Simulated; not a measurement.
# CsCl: a tetragonal deformation path

Method: DFT PBE, scalar-relativistic, plane waves, PAW.

## (1) The structure to begin with

The structure is cubic, space group Fm-3m (No. 225). Conventional cell: a = 7.020 Å, b = 7.020 Å, c = 7.020 Å, α = 90.00°, β = 90.00°, γ = 90.00°. Cs (site symmetry m-3m) is surrounded by 6 Cl at 3.51 Å. Around Cl (site symmetry m-3m) lie 6 Cs at 3.51 Å.

Structure file:

```
CELL_PARAMETERS angstrom
0.00000 3.51000 3.51000
3.51000 0.00000 3.51000
3.51000 3.51000 0.00000
ATOMIC_POSITIONS crystal
Cs 0.00000 0.00000 0.00000
Cl 0.50000 0.50000 0.50000
```

No relaxation comes first: the listed cell is the starting point.

## (2) The reference: the undisturbed cell on the scan's mesh

input.yaml reads:

```yaml
crystal:
  lattice:
    - [0.0, 3.51, 3.51]
    - [3.51, 0.0, 3.51]
    - [3.51, 3.51, 0.0]
  atoms:
    - { symbol: Cs, position: [0.0, 0.0, 0.0] }
    - { symbol: Cl, position: [0.5, 0.5, 0.5] }
basis:
  ecutwfc: 420
kpoints:
  mp_grid: { grid: [6, 6, 6] }
hamiltonian:
  xc: pbe
scf:
  occupations: { method: gaussian, width: 0.05 }
output:
  forces: true
  stress: true
  eigenvalues: true
  write_density: true
  write_potential: true
  elf: true
  volumetric_format: npy
```

Launch:

```sh
dft run input.yaml --threads 1 --pin off --max-ram 1228MiB --backend cpu --events-out ev --progress --plain --runs-dir out
```

What time and memory should one allow on 1 thread of an Arm CPU, shared host?

About 3.4 s, with a peak of 0.34 GiB.
